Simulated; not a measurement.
# Re2Te: one candidate structure, part 3 of 3

Aim: relax Re2Te from this start, MoSi2 (C11b) type (I4/mmm, No. 139), and see where it ends.

DFT PBE, scalar-relativistic, plane waves, PAW. Earlier steps stand in the parts before.

**4. Full relaxation**

Input file input.yaml:

```yaml
crystal:
  lattice:
    - [-1.5229653299, 1.5229653299, 5.6937580353]
    - [1.5229653299, -1.5229653299, 5.6937580353]
    - [1.5229653299, 1.5229653299, -5.6937580353]
  atoms:
    - { symbol: Re, position: [0.6832447441, 0.6832447441, 0.0] }
    - { symbol: Re, position: [0.3167552559, 0.3167552559, 0.0] }
    - { symbol: Te, position: [0.0, 0.0, 0.0] }
basis:
  ecutwfc: 420
kpoints:
  mp_grid: { grid: [22, 22, 22] }
hamiltonian:
  xc: pbe
scf:
  occupations: { method: gaussian, width: 0.1 }
output:
  forces: true
  stress: true
  eigenvalues: true
relax:
  adjacent_minimum: "off"
  f_tol: 0.01
  max_steps: 80
  cell: { stress_tol: 0.05 }
```

Started as:

```sh
$ dft run input.yaml --threads 1 --pin off --max-ram 2560MiB --backend cpu --events-out ev --progress --plain --runs-dir out
```

What it wrote:

```text
Warning: RAYON_NUM_THREADS=1 ignored (pool sized by the plan → 1); use --threads N
basis.fft_grid_basis auto: the FFT boxes are laid along the combinations [[1, 0, 1], [0, 1, 1], [0, 0, 1]] of the cell's own vectors, 3.046, 3.046 and 6.088 Å long. The dense box has 24×24×45 points. Along the cell's own vectors, as sized, it would have 45×45×45, 3.52 times as many. Of the 16 symmetry operations that the crystal satisfies within crystal.symmetry.tolerance (time reversal apart; of a slab, those that keep its plane) the dense box along the cell's own vectors carries 16, and the one as laid loses 12 of those. basis.fft_grid_basis: typed keeps the cell's own vectors: state it where this run's energies or levels are differenced outside the engine with another run's, or held beside a run that keeps those vectors.
Engine: dft, x86_64-unknown-linux-gnu
Pseudopotentials: kind: paw
Pseudopotential: Re, paw, valence charge 15, recommended cutoff 420 eV (normal), Re.paw
Pseudopotential: Te, paw, valence charge 16, recommended cutoff 420 eV (normal), Te.paw
Functional definition: PBE
  parameter kappa = 0.804
  parameter beta = 0.06672455060314922
  exchange = pbe_x(kappa = kappa, mu = beta*pi^2/3)
  correlation = pbe_c(beta = beta)
Crystal: 3 atoms, lattice volume = 52.825 Å³
Basis set: ecut = 420 eV, 1039 PW (Γ), FFT grids on a1+a3, a2+a3, a3, exchange–correlation on 48×48×90 points (8 copies of the dense FFT grid, shifted against one another)
Bands: 28, of which v1, the nominal top of the filled ones, is band 23 counted from 1 (22 counted from 0)
Symmetry: 16 space group operations
Space group: I4/mmm (ITA 139), of the structure as read, at distance tolerance 3.8e-5 Å
k-points: 834 of 10648
Non-local potential: Re, projectors of the file, l = 0: 3, l = 1: 2, l = 2: 2, l = 3: 1
Non-local potential: Te, projectors of the file, l = 0: 2, l = 1: 2, l = 2: 2, l = 3: 2
PAW form: soft (Blöchl's): semilocal exchange-correlation on the pseudo side does not see the compensation charge
PAW one-centre angular grid: Re, 590 points (default); XC on 64 Gauss nodes
PAW one-centre angular grid: Te, 590 points (default); XC on 64 Gauss nodes
Initial density: superposition of atomic densities (neutral atoms: chi_scale 0, normalization atom), corrected by the library's trained network
Initial wavefunctions: pseudopotential atomic-orbital guess
Functional: x = pbe(κ = 0.804, μ = 0.2195149727645171), c = pbe(β = 0.06672455060314922)
SCF iter   1: F=—  HF=-28714.457716 eV  |F-HF|=—  |Δ(HF+E_count)|=         —  Δρ=7.71e-3  dr2=1.58e-2  ethr=1.77e-3  ⟨swp⟩=5.4  Hψ=92314  notcnv=0
preconditioner: auto → Kerker (q_TF=auto, 2.666 Å⁻¹)  [metal: Δε(μ)=0.005 eV  Ē_g=6.604 eV  σ=0.100 eV  W_gap=0.03  n_scr=20 (ndim 8)  ℏωp=22.8 eV  f_vac=0.000  D(μ)=1.29/eV (n_scr^D=2)]
SCF iter   2: F=—  HF=-28714.457897 eV  |F-HF|=—  |Δ(HF+E_count)|=   1.81e-4  Δρ=4.27e-3  dr2=5.10e-3  ethr=3.43e-5  ⟨swp⟩=2.0  Hψ=33211  notcnv=0
SCF iter   3: F=—  HF=-28714.458292 eV  |F-HF|=—  |Δ(HF+E_count)|=   3.95e-4  Δρ=5.14e-4  dr2=1.82e-4  ethr=1.11e-5  ⟨swp⟩=2.0  Hψ=30202  notcnv=0
SCF iter   4: F=—  HF=-28714.458281 eV  |F-HF|=—  |Δ(HF+E_count)|=   1.04e-5  Δρ=9.30e-5  dr2=9.73e-6  ethr=3.96e-7  ⟨swp⟩=2.1  Hψ=31017  notcnv=0
SCF iter   5: F=—  HF=-28714.458279 eV  |F-HF|=—  |Δ(HF+E_count)|=   1.98e-6  Δρ=3.55e-5  dr2=7.48e-7  ethr=2.11e-8  ⟨swp⟩=2.0  Hψ=34487  notcnv=0
SCF iter   6: F=-28714.458279 eV  HF=-28714.458279 eV  |F-HF|=4.20e-8  |Δ(HF+E_count)|=   4.78e-8  Δρ=7.84e-6  dr2=6.36e-8  ethr=2.17e-10  ⟨swp⟩=6.2  Hψ=93721  notcnv=0
SCF 1 converged in 6 iterations: F = -28714.458279 eV  dr2 = 6.36e-8
relax step   1: F+E_penalty+E_count = -28714.45827937 eV  Δ(F+E_penalty+E_count) = +0.000e0 eV  max|allowed force component| = 2.188e-2 eV/Å  Δτ_max = 0.0000 Å  P = -0.251 GPa  Ω = 52.825 Å³  (6 SCF iters, dr2 threshold 1.00e-7 eV, accepted)
Crystal: 3 atoms, lattice volume = 52.644 Å³
Initial density: handed on by an earlier stage of this run
Initial wavefunctions: those handed on with the density
iter 1 solved again at ethr=2.02e-6 eV; its pass at ethr=3.10e-3 eV (dr2=9.27e-4 eV) is discarded
SCF iter   1: F=—  HF=-28714.454836 eV  |F-HF|=—  |Δ(HF+E_count)|=         —  Δρ=1.85e-3  dr2=9.82e-4  ethr=2.02e-6  ⟨swp⟩=2.1  Hψ=132150  notcnv=0
preconditioner: auto → Kerker (q_TF=auto, 2.668 Å⁻¹)  [metal: Δε(μ)=0.002 eV  Ē_g=6.606 eV  σ=0.100 eV  W_gap=0.01  n_scr=20 (ndim 8)  ℏωp=22.9 eV  f_vac=0.000  D(μ)=1.39/eV (n_scr^D=10)]
SCF iter   2: F=—  HF=-28714.454722 eV  |F-HF|=—  |Δ(HF+E_count)|=   1.14e-4  Δρ=1.06e-3  dr2=3.71e-4  ethr=2.02e-6  ⟨swp⟩=1.0  Hψ=23352  notcnv=0
SCF iter   3: F=—  HF=-28714.454659 eV  |F-HF|=—  |Δ(HF+E_count)|=   6.29e-5  Δρ=1.31e-4  dr2=1.17e-5  ethr=8.07e-7  ⟨swp⟩=2.0  Hψ=30763  notcnv=0
SCF iter   4: F=—  HF=-28714.454658 eV  |F-HF|=—  |Δ(HF+E_count)|=   1.03e-6  Δρ=3.44e-5  dr2=6.69e-7  ethr=2.53e-8  ⟨swp⟩=2.0  Hψ=31484  notcnv=0
iter 5 did not close the SCF: its close was put off for the readings that it lacked (scf_convergence_deferred on its scf_iter line)
SCF iter   5: F=-28714.454657 eV  HF=-28714.454657 eV  |F-HF|=1.83e-8  |Δ(HF+E_count)|=   1.35e-7  Δρ=1.16e-5  dr2=6.57e-8  ethr=1.46e-9  ⟨swp⟩=2.0  Hψ=33939  notcnv=0
SCF iter   6: F=-28714.454657 eV  HF=-28714.454657 eV  |F-HF|=1.26e-9  |Δ(HF+E_count)|=   5.32e-9  Δρ=2.04e-6  dr2=2.92e-9  ethr=1.43e-10  ⟨swp⟩=2.2  Hψ=75991  notcnv=0
the search or the solves at the SCF's close seem to have found levels that the self-consistency loop had missed (the run counts 1). By its estimate they hold under 1e-12 electrons; where the run keeps them, the occupations were computed again with them
SCF 2 converged in 6 iterations: F = -28714.454657 eV  dr2 = 2.92e-9
relax step   2: F+E_penalty+E_count = -28714.45465748 eV  Δ(F+E_penalty+E_count) = +3.622e-3 eV  max|allowed force component| = 2.855e-1 eV/Å  Δτ_max = 0.0001 Å  P = +0.176 GPa  Ω = 52.644 Å³  energy of the carried Pulay correction = +1.164e-4 eV  (6 SCF iters, dr2 threshold 3.00e-7 eV, rejected (line search))
Crystal: 3 atoms, lattice volume = 52.630 Å³
Basis set: ecut = 420 eV, 1031 PW (Γ), FFT grids on a1+a3, a2+a3, a3, exchange–correlation on 48×48×90 points (8 copies of the dense FFT grid, shifted against one another)
iter 1 solved again at ethr=8.19e-7 eV; its pass at ethr=3.10e-3 eV (dr2=3.77e-4 eV) is discarded
SCF iter   1: F=—  HF=-28714.461192 eV  |F-HF|=—  |Δ(HF+E_count)|=         —  Δρ=1.12e-3  dr2=3.77e-4  ethr=8.19e-7  ⟨swp⟩=2.0  Hψ=129931  notcnv=0
preconditioner: auto → Kerker (q_TF=auto, 2.668 Å⁻¹)  [metal: Δε(μ)=0.002 eV  Ē_g=6.610 eV  σ=0.100 eV  W_gap=0.01  n_scr=20 (ndim 8)  ℏωp=22.9 eV  f_vac=0.000  D(μ)=1.32/eV (n_scr^D=10)]
SCF iter   2: F=—  HF=-28714.461155 eV  |F-HF|=—  |Δ(HF+E_count)|=   3.72e-5  Δρ=6.44e-4  dr2=1.55e-4  ethr=8.19e-7  ⟨swp⟩=1.0  Hψ=23352  notcnv=0
SCF iter   3: F=—  HF=-28714.461131 eV  |F-HF|=—  |Δ(HF+E_count)|=   2.38e-5  Δρ=7.78e-5  dr2=4.27e-6  ethr=3.36e-7  ⟨swp⟩=2.0  Hψ=30290  notcnv=0
SCF iter   4: F=—  HF=-28714.461133 eV  |F-HF|=—  |Δ(HF+E_count)|=   1.98e-6  Δρ=1.71e-5  dr2=1.76e-7  ethr=9.28e-9  ⟨swp⟩=2.0  Hψ=31422  notcnv=0
SCF iter   5: F=—  HF=-28714.461133 eV  |F-HF|=—  |Δ(HF+E_count)|=   1.52e-8  Δρ=4.66e-6  dr2=1.03e-8  ethr=3.84e-10  ⟨swp⟩=2.2  Hψ=32976  notcnv=0
SCF iter   6: F=—  HF=-28714.461133 eV  |F-HF|=—  |Δ(HF+E_count)|=   1.36e-9  Δρ=1.12e-6  dr2=5.49e-10  ethr=2.24e-11  ⟨swp⟩=2.0  Hψ=35461  notcnv=0
SCF iter   7: F=-28714.461133 eV  HF=-28714.461133 eV  |F-HF|=3.64e-12  |Δ(HF+E_count)|=  4.37e-11  Δρ=2.45e-7  dr2=1.51e-11  ethr=1.00e-12  ⟨swp⟩=4.2  Hψ=118506  notcnv=0
SCF 3 converged in 7 iterations: F = -28714.461133 eV  dr2 = 1.51e-11
relax step   3: F+E_penalty+E_count = -28714.46113343 eV  Δ(F+E_penalty+E_count) = -2.854e-3 eV  max|allowed force component| = 7.223e-2 eV/Å  Δτ_max = 0.0030 Å  P = +0.156 GPa  Ω = 52.630 Å³  energy of the carried Pulay correction = +1.259e-4 eV  (7 SCF iters, accepted)
Crystal: 3 atoms, lattice volume = 52.604 Å³
iter 1 solved again at ethr=6.80e-8 eV; its pass at ethr=3.10e-3 eV (dr2=3.13e-5 eV) is discarded
SCF iter   1: F=—  HF=-28714.461348 eV  |F-HF|=—  |Δ(HF+E_count)|=         —  Δρ=2.09e-4  dr2=3.25e-5  ethr=6.80e-8  ⟨swp⟩=2.5  Hψ=106634  notcnv=0
preconditioner: auto → Kerker (q_TF=auto, 2.668 Å⁻¹)  [metal: Δε(μ)=0.003 eV  Ē_g=6.610 eV  σ=0.100 eV  W_gap=0.02  n_scr=20 (ndim 8)  ℏωp=22.9 eV  f_vac=0.000  D(μ)=1.32/eV (n_scr^D=10)]
SCF iter   2: F=—  HF=-28714.461347 eV  |F-HF|=—  |Δ(HF+E_count)|=   1.74e-6  Δρ=1.18e-4  dr2=1.31e-5  ethr=6.80e-8  ⟨swp⟩=1.0  Hψ=23355  notcnv=0
SCF iter   3: F=—  HF=-28714.461344 eV  |F-HF|=—  |Δ(HF+E_count)|=   2.56e-6  Δρ=1.55e-5  dr2=3.55e-7  ethr=2.84e-8  ⟨swp⟩=2.0  Hψ=29143  notcnv=0
iter 4 did not close the SCF: its close was put off for the readings that it lacked (scf_convergence_deferred on its scf_iter line)
SCF iter   4: F=-28714.461344 eV  HF=-28714.461344 eV  |F-HF|=3.02e-9  |Δ(HF+E_count)|=   8.89e-8  Δρ=4.01e-6  dr2=7.42e-9  ethr=7.71e-10  ⟨swp⟩=2.0  Hψ=29342  notcnv=0
iter 5 did not close the SCF: its close was put off for the readings that it lacked (scf_convergence_deferred on its scf_iter line)
SCF iter   5: F=-28714.461344 eV  HF=-28714.461344 eV  |F-HF|=6.22e-10  |Δ(HF+E_count)|=   1.06e-9  Δρ=1.05e-6  dr2=8.18e-10  ethr=1.61e-11  ⟨swp⟩=2.0  Hψ=35661  notcnv=0
SCF iter   6: F=-28714.461344 eV  HF=-28714.461344 eV  |F-HF|=8.00e-11  |Δ(HF+E_count)|=  2.73e-10  Δρ=2.83e-7  dr2=9.42e-11  ethr=1.78e-12  ⟨swp⟩=1.0  Hψ=60998  notcnv=0
SCF 4 converged in 6 iterations: F = -28714.461344 eV  dr2 = 9.42e-11
relax step   4: F+E_penalty+E_count = -28714.46134389 eV  Δ(F+E_penalty+E_count) = -2.105e-4 eV  max|allowed force component| = 4.471e-2 eV/Å  Δτ_max = 0.0019 Å  P = +0.085 GPa  Ω = 52.604 Å³  energy of the carried Pulay correction = +1.425e-4 eV  (6 SCF iters, dr2 threshold 3.00e-7 eV, accepted)
Crystal: 3 atoms, lattice volume = 52.570 Å³
iter 1 solved again at ethr=1.09e-7 eV; its pass at ethr=3.10e-3 eV (dr2=5.03e-5 eV) is discarded
SCF iter   1: F=—  HF=-28714.461476 eV  |F-HF|=—  |Δ(HF+E_count)|=         —  Δρ=2.67e-4  dr2=5.15e-5  ethr=1.09e-7  ⟨swp⟩=2.3  Hψ=105796  notcnv=0
preconditioner: auto → Kerker (q_TF=auto, 2.668 Å⁻¹)  [metal: Δε(μ)=0.001 eV  Ē_g=6.611 eV  σ=0.100 eV  W_gap=0.01  n_scr=20 (ndim 8)  ℏωp=22.9 eV  f_vac=0.000  D(μ)=1.31/eV (n_scr^D=2)]
SCF iter   2: F=—  HF=-28714.461472 eV  |F-HF|=—  |Δ(HF+E_count)|=   4.23e-6  Δρ=1.51e-4  dr2=2.05e-5  ethr=1.09e-7  ⟨swp⟩=1.0  Hψ=23353  notcnv=0
SCF iter   3: F=—  HF=-28714.461468 eV  |F-HF|=—  |Δ(HF+E_count)|=   4.05e-6  Δρ=1.95e-5  dr2=5.70e-7  ethr=4.46e-8  ⟨swp⟩=2.0  Hψ=29140  notcnv=0
iter 4 did not close the SCF: its close was put off for the readings that it lacked (scf_convergence_deferred on its scf_iter line)
SCF iter   4: F=-28714.461468 eV  HF=-28714.461468 eV  |F-HF|=3.81e-9  |Δ(HF+E_count)|=   1.42e-7  Δρ=4.89e-6  dr2=1.01e-8  ethr=1.24e-9  ⟨swp⟩=2.0  Hψ=29311  notcnv=0
iter 5 did not close the SCF: its close was put off for the readings that it lacked (scf_convergence_deferred on its scf_iter line)
SCF iter   5: F=-28714.461468 eV  HF=-28714.461468 eV  |F-HF|=1.06e-9  |Δ(HF+E_count)|=   1.58e-9  Δρ=1.17e-6  dr2=1.28e-9  ethr=2.21e-11  ⟨swp⟩=2.0  Hψ=36629  notcnv=0
SCF iter   6: F=-28714.461468 eV  HF=-28714.461468 eV  |F-HF|=1.09e-10  |Δ(HF+E_count)|=  3.82e-10  Δρ=3.41e-7  dr2=1.44e-10  ethr=2.78e-12  ⟨swp⟩=1.1  Hψ=61178  notcnv=0
SCF 5 converged in 6 iterations: F = -28714.461468 eV  dr2 = 1.44e-10
relax step   5: F+E_penalty+E_count = -28714.46146801 eV  Δ(F+E_penalty+E_count) = -1.241e-4 eV  max|allowed force component| = 3.137e-5 eV/Å  Δτ_max = 0.0026 Å  P = -0.001 GPa  Ω = 52.570 Å³  energy of the carried Pulay correction = +1.643e-4 eV  (6 SCF iters, dr2 threshold 1.25e-7 eV, accepted)
Initial wavefunctions: pseudopotential atomic-orbital guess (no wavefunctions were taken with the density)
iter 1 solved again at ethr=1.65e-8 eV; its pass at ethr=3.10e-3 eV (dr2=7.58e-6 eV) is discarded
SCF iter   1: F=—  HF=-28714.461312 eV  |F-HF|=—  |Δ(HF+E_count)|=         —  Δρ=4.35e-5  dr2=7.93e-8  ethr=1.65e-8  ⟨swp⟩=4.0  Hψ=161055  notcnv=0
preconditioner: auto → Kerker (q_TF=auto, 2.668 Å⁻¹)  [metal: Δε(μ)=0.002 eV  Ē_g=6.611 eV  σ=0.100 eV  W_gap=0.01  n_scr=20 (ndim 8)  ℏωp=22.9 eV  f_vac=0.000  D(μ)=1.31/eV (n_scr^D=2)]
SCF iter   2: F=—  HF=-28714.461315 eV  |F-HF|=—  |Δ(HF+E_count)|=   2.96e-6  Δρ=2.24e-5  dr2=2.04e-8  ethr=1.72e-10  ⟨swp⟩=2.3  Hψ=36654  notcnv=0
SCF iter   3: F=—  HF=-28714.461316 eV  |F-HF|=—  |Δ(HF+E_count)|=   2.66e-7  Δρ=1.25e-6  dr2=2.19e-10  ethr=4.43e-11  ⟨swp⟩=2.1  Hψ=41772  notcnv=0
iter 4 did not close the SCF: its close was put off for the readings that it lacked (scf_convergence_deferred on its scf_iter line)
SCF iter   4: F=-28714.461316 eV  HF=-28714.461316 eV  |F-HF|=1.09e-11  |Δ(HF+E_count)|=  2.73e-10  Δρ=1.85e-7  dr2=9.50e-12  ethr=1.00e-12  ⟨swp⟩=1.3  Hψ=23932  notcnv=0
iter 5 did not close the SCF: its close was put off for the readings that it lacked (scf_convergence_deferred on its scf_iter line)
SCF iter   5: F=-28714.461316 eV  HF=-28714.461316 eV  |F-HF|=3.64e-12  |Δ(HF+E_count)|=  7.28e-12  Δρ=2.92e-8  dr2=4.16e-13  ethr=1.00e-12  ⟨swp⟩=1.0  Hψ=23352  notcnv=0
iter 6 did not close the SCF: its close was put off for the readings that it lacked (scf_convergence_deferred on its scf_iter line)
SCF iter   6: F=-28714.461316 eV  HF=-28714.461316 eV  |F-HF|=1.09e-11  |Δ(HF+E_count)|=  7.28e-12  Δρ=8.73e-9  dr2=5.26e-14  ethr=1.00e-12  ⟨swp⟩=1.0  Hψ=23352  notcnv=0
iter 7 did not close the SCF: its close was put off for the readings that it lacked (scf_convergence_deferred on its scf_iter line)
SCF iter   7: F=-28714.461316 eV  HF=-28714.461316 eV  |F-HF|=1.46e-11  |Δ(HF+E_count)|=  3.64e-12  Δρ=2.51e-9  dr2=8.10e-15  ethr=1.00e-12  ⟨swp⟩=1.0  Hψ=23352  notcnv=0
SCF iter   8: F=-28714.461316 eV  HF=-28714.461316 eV  |F-HF|=3.64e-12  |Δ(HF+E_count)|=  1.09e-11  Δρ=6.07e-10  dr2=4.08e-16  ethr=1.00e-12  ⟨swp⟩=2.2  Hψ=60327  notcnv=0
SCF 6 converged in 8 iterations: F = -28714.461316 eV  dr2 = 4.08e-16
relax step   6: F+E_penalty+E_count = -28714.46131565 eV  Δ(F+E_penalty+E_count) = +1.524e-4 eV  max|allowed force component| = 3.106e-5 eV/Å  Δτ_max = 0.0000 Å  P = -0.001 GPa  Ω = 52.570 Å³  stress off target by 2.20e-2 GPa  SCF on the basis re-selected at this cell (its energy is not comparable with the rows above)  (8 SCF iters)
basis re-selected at this cell: Δ(F+E_penalty+E_count) = +1.524e-4 eV, ΔP = +0.000 GPa vs the last step (what re-selecting the basis moved, of the pressure what is left beyond the Pulay correction that the steps carried, after the strain that the cell walked since its last selection, with what the two solves' SCF thresholds leave and, on support functions, any second-order correction that the steps lacked; it is no measure of the basis error at this ecutwfc). This SCF's stress stands 2.20e-2 GPa from its target on what of the cell is left free (relax.cell.stress_tol is 5.00e-2 GPa) and its largest allowed force component is 3.11e-5 eV/Å (relax.f_tol is 1.00e-2 eV/Å): within both
SCF converged after 8 iterations
Free energy (F): -28714.461316 eV
Harris-Foulkes:  -28714.461316 eV  (|F-HF|=3.64e-12)
Internal energy: -28714.454761 eV  (E = F + TS)
E sigma→0 (E₀):  -28714.458038 eV
Entropy (-TS):   -0.006555 eV (-2.185 meV/atom)
Fermi energy:    20.695638 eV
--- Per-component energies (eV) ---
  E_band       = -347.635679
  E_kinetic    = 1261.427298
  E_local      = -2457.465246  (includes V_loc(G=0)·N_el)
  E_nonlocal   = -209.573002
  E_hartree    = 1218.280806
  E_xc         = -931.722985
  E_vxc        = -711.955267  (∫ρ·V_xc dr)
  E_paw        = -21980.831582  (= ΣΔE_a)
  E_vpaw       = -666.630698  (= ΣTr[D̂ρ^β])
  E_aug_tail   = -0.000376  (compensation charges beyond the density's cutoff)
  E_ewald      = -5614.569673
  E_smearing   = -0.006555  (= −TS)
  E_closure    = 0.000000  (closes the sum)
  Σ components = -28714.461316   (vs F -28714.461316, Δ=0.00e0)
--- Forces (eV/Å), atoms counted from 1 ---
  atom   1  Re     0.00000000    -0.00000000     0.00003106
  atom   2  Re     0.00000000    -0.00000000    -0.00003106
  atom   3  Te     0.00000000     0.00000000    -0.00000000
  max |Σ_I F_I| component: 3.47e-17 eV/Å
--- Stress (GPa, compression-positive) ---
        0.008872       0.000000       0.000000
        0.000000       0.008872      -0.000000
       -0.000000      -0.000000      -0.021981
  P = ⅓ Tr σ = -0.0014 GPa (-0.014 kbar)
--- Band table (eV; the first three rows and the last of 834) ---
  k-point 0: bands = ["-59.5537", "-59.4253", "-21.6614", "-21.5208", "-21.5208", "-21.1833", "-21.0406", "-21.0406", "-17.6100", "-17.5049", "-17.4914", "-17.4697", "-17.4697", "5.3610", "13.1559", "13.9558", "15.3481", "17.2608", "18.9665", "19.0004", "19.0004", "19.4714", "19.4714", "19.8778", "21.6555", "23.1147", "24.8039", "24.8039"]
  k-point 1: bands = ["-59.5520", "-59.4262", "-21.6632", "-21.5272", "-21.5269", "-21.1736", "-21.0495", "-21.0427", "-17.6069", "-17.5037", "-17.4924", "-17.4702", "-17.4702", "5.4256", "13.1986", "14.0225", "15.4058", "17.3041", "18.5754", "18.9619", "19.0390", "19.0572", "19.7965", "20.0894", "21.7360", "23.0126", "24.5429", "24.5741"]
  k-point 2: bands = ["-59.5472", "-59.4289", "-21.6686", "-21.5456", "-21.5408", "-21.1487", "-21.0752", "-21.0491", "-17.5980", "-17.5003", "-17.4956", "-17.4718", "-17.4718", "5.6172", "13.3291", "14.2171", "15.5755", "17.4301", "17.9642", "18.4108", "18.8544", "19.1827", "20.0504", "20.2120", "22.0066", "22.7566", "23.8900", "24.1768"]
  k-point 833: bands = ["-59.5537", "-59.4253", "-21.6566", "-21.5202", "-21.5202", "-21.1889", "-21.0413", "-21.0413", "-17.6100", "-17.5049", "-17.4914", "-17.4696", "-17.4696", "5.6136", "11.1105", "15.3097", "15.4408", "18.3272", "18.3272", "18.4775", "19.1320", "19.8756", "21.5007", "21.5007", "22.3253", "22.3253", "22.7694", "23.1175"]
--- Relaxed structure (5 steps of the walk, 4 accepted, 1 SCFs on fresh bases) ---
  F+E_penalty+E_count = -28714.46131565 eV   max|allowed force component| = 3.106e-5 eV/Å   (the final SCF, on the basis selected at the relaxed cell)
  cell:  # Å, volume = 52.5702 Å³
    - [-1.527354644475694, 1.527354644475694, 5.633783578563705]
    - [1.527354644475694, -1.527354644475694, 5.633783578563705]
    - [1.527354644475694, 1.527354644475694, -5.633783578563705]
  atoms:
    - { symbol: Re, position: [0.6825825214153174, 0.6825825214153174, -8.242948328211432e-35] }
    - { symbol: Re, position: [0.31741747858468256, 0.31741747858468256, -4.1565229358106965e-35] }
    - { symbol: Te, position: [-1.2694628817074162e-20, -1.2694628817074137e-20, 2.8321594194796696e-35] }
```

It took 4.5 min on 1 thread of Intel Xeon Platinum 8488C (Sapphire Rapids), shared host; peak memory 1.2 GiB.

The steps of the relaxation:

```
step  energy from step 1 (eV/cell)  largest force component (eV/Å)  pressure (GPa)  volume (Å³)
   1                        0.0000                          0.0219           -0.25        52.82
   2                        0.0036                          0.2855            0.18        52.64
   3                       -0.0029                          0.0722            0.16        52.63
   4                       -0.0031                          0.0447            0.09        52.60
   5                       -0.0032                          0.0000            0.00        52.57
   6                       -0.0030                          0.0000            0.00        52.57
```

Step 1 is the start. Step 6 repeats the geometry before it on a plane-wave basis chosen anew for that cell, so its energy need not be comparable with the rows above. Step 2 was tried and not accepted.

Lengths and angles in the start's conventional setting:

|  | before | after | change |
| --- | --- | --- | --- |
| a (Å) | 3.046 | 3.055 | +0.3 % |
| b (Å) | 3.046 | 3.055 | +0.3 % |
| c (Å) | 11.388 | 11.268 | -1.1 % |
| volume (Å³/atom) | 17.61 | 17.52 | -0.5 % |
| shortest distance (Å) | 2.636 | 2.641 | +0.2 % |
| space group (0.01 Å) | I4/mmm | I4/mmm | same |

Forces and stress were held to the start's 16 operations: a distortion of lower symmetry was not tested.

**5. Results**

This closing draws on all 3 parts. Changes of volume or cell count from the first structure of part 1.

Formation energies count from the elements, computed with the same settings in runs not shown here.

| quantity | value |
| --- | --- |
| cell (conventional) | a = 3.055 Å, b = 3.055 Å, c = 11.268 Å, α = 90.00°, β = 90.00°, γ = 90.00° |
| space group | I4/mmm (No. 139) |
| volume | 17.52 Å³/atom |
| gap on the mesh | none (metal) |
| formation energy from the elements | +0.551 eV/atom |

The space group stayed I4/mmm, and from the first guess the volume went from 19.81 to 17.52 Å³/atom. The formation energy of +0.55 eV/atom is positive, so the elements lie lower than this structure; another structure of the compound can lie lower. Spin-orbit coupling is left out for Re, Te.
